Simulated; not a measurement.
# Sn2GeO3: properties of a relaxed candidate, part 3 of 3

Aim: for this structure of Sn2GeO3, locate the band edges and the effective masses and repeat the electronic structure at other levels of theory.

DFT PBE, scalar-relativistic, plane waves, PAW.

**5. The same system, input altered**

File input.yaml:

```yaml
crystal:
  lattice:
    - [3.5324191, 0.0, 0.0]
    - [0.0, 14.8705673, 0.0]
    - [0.0, 0.0, 4.1342171]
  atoms:
    - { symbol: Sn, position: [0.0, 0.921527, 0.477027] }
    - { symbol: Sn, position: [0.0, 0.593705, 0.518355] }
    - { symbol: Sn, position: [0.5, 0.078473, 0.977027] }
    - { symbol: Sn, position: [0.5, 0.406295, 0.018355] }
    - { symbol: Ge, position: [0.0, 0.260822, 0.558231] }
    - { symbol: Ge, position: [0.5, 0.739178, 0.058231] }
    - { symbol: O, position: [0.0, 0.321245, 0.97288] }
    - { symbol: O, position: [0.0, 0.990016, 0.97822] }
    - { symbol: O, position: [0.0, 0.665647, 0.995274] }
    - { symbol: O, position: [0.5, 0.334353, 0.495274] }
    - { symbol: O, position: [0.5, 0.009984, 0.47822] }
    - { symbol: O, position: [0.5, 0.678755, 0.47288] }
basis:
  ecutwfc: 500
kpoints:
  mp_grid: { grid: [8, 2, 8] }
hamiltonian:
  xc: r2scan
scf:
  occupations: { method: gaussian, width: 0.02 }
output:
  forces: true
  eigenvalues: true
  stress: true
total_charge: 1
```

Started as:

```console
> dft run input.yaml --threads 4 --pin off --max-ram 8192MiB --backend cpu --events-out ev --progress --plain --runs-dir out
```

What it wrote (excerpt; [...] marks lines left out):

```text
Warning: RAYON_NUM_THREADS=4 ignored (pool sized by the plan → 4); use --threads N
[...]
Pseudopotentials: kind: paw
Pseudopotential: Sn, paw, valence charge 14, recommended cutoff 500 eV (meta_gga), Sn.paw
Pseudopotential: Ge, paw, valence charge 14, recommended cutoff 500 eV (meta_gga), Ge.paw
Pseudopotential: O, paw, valence charge 6, recommended cutoff 500 eV (meta_gga), O.paw
Functional definition: r2SCAN
[...]
Crystal: 12 atoms, lattice volume = 217.167 Å³
[...]
  atom   5  Ge     0.00000000     0.59990776     0.31529973
  atom   6  Ge     0.00000000    -0.59990776     0.31529973
  atom   7  O      0.00000000     0.33210487    -0.22544095
  atom   8  O      0.00000000     0.24561452    -0.00787503
[...]
--- Stress (GPa, compression-positive) ---
       -5.462880       0.000000       0.000000
        0.000000      -4.032941       0.000000
        0.000000       0.000000      -5.906857
  P = ⅓ Tr σ = -5.1342 GPa (-51.342 kbar)
--- Band table (eV; the first three rows and the last of 50) ---
[...]
```

It took 45 s on 4 threads of Intel Xeon Platinum 8175M at 2.50GHz (Skylake/Cascade Lake), shared host; peak memory 1.5 GiB.

**6. Checking the result**

The run converged and reported no error. That alone doesn't make the input a sound one.

In the input, total_charge is 1. The net charge is not the one intended, so the run treats another number of electrons.

The way back: delete total_charge (the default then holds).

```csv
run,ending,energy change,pressure (GPa),gap (eV),force (eV/Å),cycles,time
step 4,converged,-,-3.9,1.22,0.54,9,2.8 min
altered,converged,not comparable,-5.1,0.00,0.89,12,45 s
```

A change of charge puts the total energy on another scale; the pressure goes from -3.9 to -5.1 GPa, the Fermi level moves into a band, so no gap parts filled from empty levels (it was 1.22 eV) and the largest force goes from 0.54 to 0.89 eV/Å. A charged periodic cell is neutralised by a uniform background, so its energy and pressure also depend on the cell's size.

**7. The levels side by side**

```csv
level,gap (eV),pressure (GPa),CPU time,against the first
PBE,0.92,0.0,7.2 min,× 1
r2SCAN,1.16,-3.9,11 min,× 1.5
```

All at the geometry relaxed with the first.

**8. Results**

This closing draws on all 3 parts.

```
                                     quantity                                         value
                            gap over the zone                             0.92 eV, indirect
valence top, conduction bottom (fractional k)  (0.206, 0.000, 0.000), (0.500, 0.000, 0.500)
                                  hole masses  0.65 to 1.05 m0 along the directions sampled
                              electron masses  0.23 to 0.55 m0 along the directions sampled
                                 gap (r2SCAN)                 1.16 eV, indirect on the path
```

What this shows: The curvatures give 0.23 to 0.55 m0 for electrons and 0.65 to 1.05 m0 for holes. These cover the sampled directions only. The gap runs from 0.92 eV with PBE to 1.16 eV with r2SCAN. At this fixed cell r2SCAN gives -3.9 GPa, so it would relax to a smaller volume.
